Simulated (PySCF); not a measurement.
# C₉H₁₄Ge: NMR shieldings, part 2 of 2

PySCF 2.14.0. Atoms count from 0.

## Step 5: NMR shieldings: B3LYP/pcSseg-1 Ge:us-x2c-TZVPall-2c (B3LYP), spin–orbit

What the job is given:

```
{"job": {"kind": "hnmr", "xc": "B3LYP", "basis": {"default": "pcSseg-1", "Ge": "us-x2c-TZVPall-2c"}, "rel": "so"}, "charge": 0, "multiplicity": 1}
C     -2.236142     1.335964     0.667762
Ge    -1.273520    -0.193625    -0.074838
C     -1.707636    -1.819138     0.921941
C     -1.743293    -0.440340    -1.957766
C      0.652229     0.127985     0.054112
C      1.171684     1.309757     0.598092
C      2.548354     1.522811     0.679518
C      3.432734     0.551210     0.214981
C      2.934826    -0.632037    -0.330843
C      1.558340    -0.836915    -0.408939
H     -1.936291     1.522353     1.709969
H     -2.040315     2.245711     0.080656
H     -3.319614     1.145487     0.653421
H     -1.141590    -2.676104     0.527209
H     -2.780820    -2.049749     0.843884
H     -1.451536    -1.700065     1.985102
H     -2.823934    -0.614476    -2.072502
H     -1.209181    -1.305582    -2.378090
H     -1.468054     0.449622    -2.542600
H      0.493280     2.084072     0.967942
H      2.932082     2.452439     1.107747
H      4.511368     0.715115     0.277812
H      3.623131    -1.398200    -0.697303
H      1.187225    -1.772241    -0.840749
```

Level: B3LYP/pcSseg-1 Ge:us-x2c-TZVPall-2c GIAO NMR shielding, X2C with spin-orbit coupling, screened-nuclear two-electron part, Gaussian nuclei, gas phase.

Output:

```text
spin-free SCF
coarse grid: 88648 points
cycle   1  E = -2450.2498787219  dE =  9.735e-01  |g| = 8.029e-01  |ddm| = 4.800e+00
cycle   2  E = -2450.1893096761  dE =  6.057e-02  |g| = 1.020e+00  |ddm| = 1.483e+00
cycle   3  E = -2450.3765117517  dE = -1.872e-01  |g| = 5.113e-02  |ddm| = 7.555e-01
cycle   4  E = -2450.3766090731  dE = -9.732e-05  |g| = 3.777e-02  |ddm| = 6.158e-02
cycle   5  E = -2450.3768780513  dE = -2.690e-04  |g| = 1.375e-02  |ddm| = 4.172e-02
cycle   6  E = -2450.3769287516  dE = -5.070e-05  |g| = 3.349e-03  |ddm| = 1.664e-02
cycle   7  E = -2450.3769312609  dE = -2.509e-06  |g| = 2.498e-04  |ddm| = 3.307e-03
final grid: 189120 points
cycle   8  E = -2450.3769343360  dE = -1.424e-07  |g| = 3.348e-04  |ddm| = 3.930e-03
cycle   9  E = -2450.3769343119  dE =  2.414e-08  |g| = 4.571e-04  |ddm| = 6.820e-04
cycle  10  E = -2450.3769343638  dE = -5.198e-08  |g| = 5.953e-05  |ddm| = 4.052e-04
cycle  11  E = -2450.3769343647  dE = -8.367e-10  |g| = 2.573e-05  |ddm| = 8.835e-05
converged SCF energy = -2450.3769343647
two-component SCF
cycle   1  E = -2450.3402407413  dE = -2.450e+03  |FDS-SDF| = 5.398e+00
cycle   2  E = -2450.4183993752  dE = -7.816e-02  |FDS-SDF| = 5.429e-02
cycle   3  E = -2450.4184291905  dE = -2.982e-05  |FDS-SDF| = 1.057e-03
cycle   4  E = -2450.4184294645  dE = -2.740e-07  |FDS-SDF| = 4.637e-04
cycle   5  E = -2450.4184294790  dE = -1.447e-08  |FDS-SDF| = 2.782e-04
cycle   6  E = -2450.4184294875  dE = -8.557e-09  |FDS-SDF| = 4.826e-05
converged, E = -2450.4184294875

Field gradients (au) and densities at the nuclei (bohr^-3)
atom        Vxx        Vyy        Vzz        centre      nuclear mean
  0 C      0.0194     0.0204    -0.0399        114.390        114.390
  1 Ge    -0.0850    -0.0918     0.1768      28288.617      28273.873
  2 C      0.0135     0.0215    -0.0351        114.395        114.395
  3 C      0.0130     0.0215    -0.0345        114.395        114.395
  4 C     -0.1666    -0.1933     0.3600        114.592        114.592
  5 C     -0.1312    -0.1954     0.3266        114.568        114.568
  6 C     -0.1210    -0.2029     0.3239        114.562        114.562
  7 C     -0.1243    -0.2019     0.3262        114.558        114.558
  8 C     -0.1211    -0.2026     0.3237        114.562        114.561
  9 C     -0.1203    -0.1988     0.3192        114.567        114.567
 10 H     -0.1436    -0.1529     0.2966          0.381          0.381
 11 H     -0.1438    -0.1529     0.2967          0.381          0.381
 12 H     -0.1448    -0.1527     0.2975          0.381          0.381
 13 H     -0.1452    -0.1521     0.2974          0.381          0.381
 14 H     -0.1446    -0.1525     0.2971          0.381          0.381
 15 H     -0.1446    -0.1525     0.2971          0.380          0.380
 16 H     -0.1445    -0.1524     0.2969          0.381          0.381
 17 H     -0.1452    -0.1522     0.2974          0.381          0.381
 18 H     -0.1447    -0.1526     0.2972          0.380          0.380
 19 H     -0.1396    -0.1597     0.2992          0.392          0.392
 20 H     -0.1415    -0.1608     0.3023          0.390          0.390
 21 H     -0.1419    -0.1610     0.3029          0.389          0.389
 22 H     -0.1414    -0.1607     0.3021          0.390          0.390
 23 H     -0.1381    -0.1604     0.2985          0.392          0.392
without picture change
  1 Ge                           0.1825                     41202.409

Core orbital energies (eV)
atom   shell        mean    spread
  1 Ge 1s       -10996.316   0.000
  1 Ge 2s        -1387.496   0.000
  1 Ge 3s         -173.971   0.000
  1 Ge 4s          -18.881   0.000
  1 Ge 2p1/2     -1233.281   0.000
  1 Ge 2p3/2     -1201.606   0.003
  1 Ge 3p1/2      -122.796   0.000
  1 Ge 3p3/2      -118.487   0.010
  1 Ge 3d3/2       -31.754   0.012
  1 Ge 3d5/2       -31.190   0.047

Shielding tensors (ppm)
atom      isotropic    diamagn.    paramagn.     s11        s22        s33       span
  0 C       182.15      250.25      -68.09     177.98     181.75     186.73       8.75
  1 Ge     1509.70     2658.21    -1148.51    1484.44    1494.40    1550.26      65.82
  2 C       178.62      250.39      -71.76     172.03     177.19     186.65      14.62
  3 C       178.51      250.38      -71.86     172.20     176.64     186.69      14.49
  4 C        28.09      254.72     -226.63     -59.63     -33.34     177.24     236.87
  5 C        40.60      254.84     -214.24     -77.95      35.46     164.29     242.25
  6 C        45.58      253.92     -208.34     -68.19      37.53     167.40     235.59
  7 C        45.02      254.45     -209.43     -66.92      32.97     169.02     235.94
  8 C        45.38      254.22     -208.84     -69.12      37.66     167.59     236.71
  9 C        39.55      255.56     -216.01     -79.34      34.10     163.90     243.24
 10 H        30.72       31.84       -1.13      26.13      27.88      38.14      12.01
 11 H        30.77       31.65       -0.89      26.46      27.62      38.22      11.76
 12 H        30.92       28.94        1.98      25.65      28.67      38.43      12.78
 13 H        30.84       32.00       -1.17      25.51      28.98      38.02      12.51
 14 H        31.03       28.92        2.11      26.24      28.14      38.71      12.47
 15 H        31.05       31.46       -0.41      26.48      28.49      38.17      11.68
 16 H        31.02       28.91        2.11      26.22      28.15      38.70      12.49
 17 H        30.84       31.94       -1.09      25.58      28.93      38.01      12.43
 18 H        31.07       31.54       -0.47      26.52      28.54      38.16      11.64
 19 H        23.98       35.74      -11.77      18.70      22.01      31.22      12.52
 20 H        24.09       30.10       -6.01      20.54      24.37      27.35       6.82
 21 H        24.07       28.34       -4.27      20.67      24.93      26.61       5.94
 22 H        24.05       30.28       -6.22      20.53      24.29      27.33       6.80
 23 H        23.95       35.76      -11.81      19.51      21.40      30.94      11.43
```

It took 7.2 min on 1 thread of Arm Neoverse V1, shared host; peak memory 2.2 GiB.

From this job:

| quantity | value |
| --- | --- |
| energy from spin-orbit coupling | -0.0415 Eh |

## Step 6: NMR shieldings: BHandHLYP/pcSseg-1 Ge:us-x2c-TZVPall-2c (BHandHLYP), spin–orbit

The job, as its differences from that of step 5:

```diff
@@ -1,2 +1,2 @@
-{"job": {"kind": "hnmr", "xc": "B3LYP", "basis": {"default": "pcSseg-1", "Ge": "us-x2c-TZVPall-2c"}, "rel": "so"}, "charge": 0, "multiplicity": 1}
+{"job": {"kind": "hnmr", "xc": "BHandHLYP", "basis": {"default": "pcSseg-1", "Ge": "us-x2c-TZVPall-2c"}, "rel": "so"}, "charge": 0, "multiplicity": 1}
 C     -2.236142     1.335964     0.667762
```

With the program's defaults for keys left out, this is: BHandHLYP/pcSseg-1 Ge:us-x2c-TZVPall-2c GIAO NMR shielding, X2C with spin-orbit coupling, screened-nuclear two-electron part, Gaussian nuclei, gas phase.

Output:

```text
spin-free SCF
coarse grid: 88648 points
cycle   1  E = -2449.9818207181  dE =  1.339e+00  |g| = 5.320e-01  |ddm| = 4.613e+00
cycle   2  E = -2450.0151388639  dE = -3.332e-02  |g| = 4.560e-01  |ddm| = 9.636e-01
cycle   3  E = -2450.0454463413  dE = -3.031e-02  |g| = 5.459e-02  |ddm| = 2.888e-01
cycle   4  E = -2450.0456978119  dE = -2.515e-04  |g| = 2.726e-02  |ddm| = 6.902e-02
cycle   5  E = -2450.0458398625  dE = -1.421e-04  |g| = 4.004e-03  |ddm| = 2.409e-02
cycle   6  E = -2450.0458429557  dE = -3.093e-06  |g| = 2.395e-03  |ddm| = 6.192e-03
final grid: 189120 points
cycle   7  E = -2450.0458382235  dE =  1.382e-06  |g| = 3.314e-03  |ddm| = 5.839e-03
cycle   8  E = -2450.0458351700  dE =  3.054e-06  |g| = 4.694e-03  |ddm| = 7.755e-03
cycle   9  E = -2450.0458411805  dE = -6.011e-06  |g| = 1.240e-04  |ddm| = 4.552e-03
cycle  10  E = -2450.0458411827  dE = -2.174e-09  |g| = 1.260e-05  |ddm| = 7.920e-05
converged SCF energy = -2450.0458411827
two-component SCF
cycle   1  E = -2450.0092378372  dE = -2.450e+03  |FDS-SDF| = 5.391e+00
cycle   2  E = -2450.0870111419  dE = -7.777e-02  |FDS-SDF| = 1.317e-01
cycle   3  E = -2450.0871557966  dE = -1.447e-04  |FDS-SDF| = 4.167e-03
cycle   4  E = -2450.0871591966  dE = -3.400e-06  |FDS-SDF| = 6.722e-04
cycle   5  E = -2450.0871594337  dE = -2.371e-07  |FDS-SDF| = 3.966e-04
cycle   6  E = -2450.0871594597  dE = -2.602e-08  |FDS-SDF| = 1.018e-04
cycle   7  E = -2450.0871594653  dE = -5.569e-09  |FDS-SDF| = 1.115e-05
converged, E = -2450.0871594653

Field gradients (au) and densities at the nuclei (bohr^-3)
atom        Vxx        Vyy        Vzz        centre      nuclear mean
  0 C      0.0223     0.0231    -0.0454        114.482        114.482
  1 Ge    -0.1050    -0.1118     0.2168      28272.795      28258.089
  2 C      0.0165     0.0251    -0.0415        114.486        114.486
  3 C      0.0160     0.0250    -0.0410        114.486        114.486
  4 C     -0.1734    -0.2122     0.3856        114.676        114.676
  5 C     -0.1422    -0.2114     0.3536        114.660        114.660
  6 C     -0.1328    -0.2157     0.3486        114.655        114.655
  7 C     -0.1369    -0.2157     0.3527        114.653        114.653
  8 C     -0.1330    -0.2156     0.3486        114.655        114.655
  9 C     -0.1311    -0.2149     0.3460        114.659        114.659
 10 H     -0.1432    -0.1526     0.2958          0.380          0.380
 11 H     -0.1434    -0.1526     0.2960          0.380          0.380
 12 H     -0.1447    -0.1522     0.2969          0.380          0.380
 13 H     -0.1451    -0.1518     0.2969          0.380          0.380
 14 H     -0.1444    -0.1521     0.2964          0.380          0.380
 15 H     -0.1443    -0.1521     0.2963          0.379          0.379
 16 H     -0.1443    -0.1520     0.2963          0.380          0.380
 17 H     -0.1451    -0.1518     0.2969          0.380          0.380
 18 H     -0.1443    -0.1522     0.2965          0.379          0.379
 19 H     -0.1383    -0.1601     0.2984          0.390          0.390
 20 H     -0.1403    -0.1611     0.3013          0.388          0.388
 21 H     -0.1406    -0.1612     0.3018          0.387          0.387
 22 H     -0.1401    -0.1610     0.3012          0.388          0.388
 23 H     -0.1368    -0.1609     0.2977          0.390          0.390
without picture change
  1 Ge                           0.2239                     41173.372

Core orbital energies (eV)
atom   shell        mean    spread
  1 Ge 1s       -11065.877   0.000
  1 Ge 2s        -1412.408   0.000
  1 Ge 3s         -184.242   0.000
  1 Ge 4s          -20.965   0.000
  1 Ge 2p1/2     -1253.653   0.000
  1 Ge 2p3/2     -1221.691   0.003
  1 Ge 3p1/2      -131.042   0.000
  1 Ge 3p3/2      -126.622   0.010
  1 Ge 3d3/2       -36.270   0.014
  1 Ge 3d5/2       -35.678   0.058

Shielding tensors (ppm)
atom      isotropic    diamagn.    paramagn.     s11        s22        s33       span
  0 C       187.55      250.33      -62.78     184.50     187.30     190.84       6.34
  1 Ge     1594.38     2657.53    -1063.15    1569.58    1580.16    1633.41      63.83
  2 C       184.23      250.54      -66.31     178.44     183.71     190.53      12.09
  3 C       184.12      250.53      -66.40     178.61     183.20     190.55      11.95
  4 C        32.70      255.58     -222.88     -59.69     -28.53     186.31     246.00
  5 C        43.03      255.02     -211.99     -80.49      38.57     171.01     251.50
  6 C        48.43      254.91     -206.48     -69.31      40.42     174.18     243.48
  7 C        47.57      255.70     -208.13     -68.26      35.46     175.50     243.76
  8 C        48.22      255.21     -207.00     -70.22      40.51     174.35     244.57
  9 C        41.94      255.64     -213.69     -82.05      37.06     170.83     252.88
 10 H        30.80       31.76       -0.96      26.01      27.87      38.52      12.51
 11 H        30.84       31.58       -0.73      26.33      27.61      38.60      12.27
 12 H        30.99       29.06        1.92      25.43      28.60      38.92      13.49
 13 H        30.93       31.95       -1.02      25.38      28.97      38.45      13.07
 14 H        31.13       29.09        2.04      26.11      28.09      39.20      13.09
 15 H        31.13       31.40       -0.26      26.35      28.50      38.55      12.20
 16 H        31.12       29.07        2.05      26.08      28.09      39.19      13.11
 17 H        30.94       31.88       -0.94      25.45      28.92      38.44      12.99
 18 H        31.16       31.47       -0.31      26.38      28.55      38.54      12.16
 19 H        23.96       35.48      -11.53      18.38      22.24      31.24      12.86
 20 H        24.04       30.08       -6.04      20.21      24.60      27.31       7.09
 21 H        24.02       28.37       -4.35      20.35      25.18      26.53       6.18
 22 H        24.01       30.26       -6.26      20.22      24.51      27.29       7.08
 23 H        23.94       35.50      -11.57      19.22      21.62      30.97      11.75
```

It took 8.5 min on 1 thread of Arm Neoverse V1, shared host; peak memory 2.2 GiB.

From this job:

```
                       quantity       value
energy from spin-orbit coupling  -0.0413 Eh
```

## Step 7: Shieldings side by side

```
                                                                    run     Ge1    C4    C9    C5    C7    C6    C8     time
            step 3, PBE/pcSseg-1 Ge:us-x2c-TZVPall-2c (PBE), spin–orbit  1483.2  31.9  43.5  44.5  48.8  49.2  49.0  2.5 min
            step 4, KT2/pcSseg-1 Ge:us-x2c-TZVPall-2c (KT2), spin–orbit  1552.3  44.9  54.9  55.8  60.0  60.5  60.3  2.5 min
        step 5, B3LYP/pcSseg-1 Ge:us-x2c-TZVPall-2c (B3LYP), spin–orbit  1509.7  28.1  39.6  40.6  45.0  45.6  45.4  7.2 min
step 6, BHandHLYP/pcSseg-1 Ge:us-x2c-TZVPall-2c (BHandHLYP), spin–orbit  1594.4  32.7  41.9  43.0  47.6  48.4  48.2  8.5 min
```

## Step 8: Results

The summary covers parts 1 to 2.

```
                                                                                                 quantity                                                                                               value
                                                                     rotational constants (main isotopes)                                                                                1.93, 0.62, 0.56 GHz
            energy from spin-orbit coupling (step 3, PBE/pcSseg-1 Ge:us-x2c-TZVPall-2c (PBE), spin–orbit)                                                                                          -0.0415 Eh
                                 shieldings (step 3, PBE/pcSseg-1 Ge:us-x2c-TZVPall-2c (PBE), spin–orbit)  C0 183.1, Ge1 1483.2, C2 179.4, C3 179.3, C4 31.9, C5 44.5, C6 49.2, C7 48.8, C8 49.0, C9 43.5 ppm
            energy from spin-orbit coupling (step 4, KT2/pcSseg-1 Ge:us-x2c-TZVPall-2c (KT2), spin–orbit)                                                                                          -0.0416 Eh
                                 shieldings (step 4, KT2/pcSseg-1 Ge:us-x2c-TZVPall-2c (KT2), spin–orbit)  C0 186.6, Ge1 1552.3, C2 182.5, C3 182.4, C4 44.9, C5 55.8, C6 60.5, C7 60.0, C8 60.3, C9 54.9 ppm
        energy from spin-orbit coupling (step 5, B3LYP/pcSseg-1 Ge:us-x2c-TZVPall-2c (B3LYP), spin–orbit)                                                                                          -0.0415 Eh
                             shieldings (step 5, B3LYP/pcSseg-1 Ge:us-x2c-TZVPall-2c (B3LYP), spin–orbit)  C0 182.2, Ge1 1509.7, C2 178.6, C3 178.5, C4 28.1, C5 40.6, C6 45.6, C7 45.0, C8 45.4, C9 39.6 ppm
energy from spin-orbit coupling (step 6, BHandHLYP/pcSseg-1 Ge:us-x2c-TZVPall-2c (BHandHLYP), spin–orbit)                                                                                          -0.0413 Eh
                     shieldings (step 6, BHandHLYP/pcSseg-1 Ge:us-x2c-TZVPall-2c (BHandHLYP), spin–orbit)  C0 187.5, Ge1 1594.4, C2 184.2, C3 184.1, C4 32.7, C5 43.0, C6 48.4, C7 47.6, C8 48.2, C9 41.9 ppm
```

In words: Relaxing lowered the energy by 0.196 eV in 8 steps; the close pair that moved most is C3–H17, from 1.060 to 1.100 Å. Ge1 moves most between the runs, by 111 ppm; the labels say what changes from run to run.
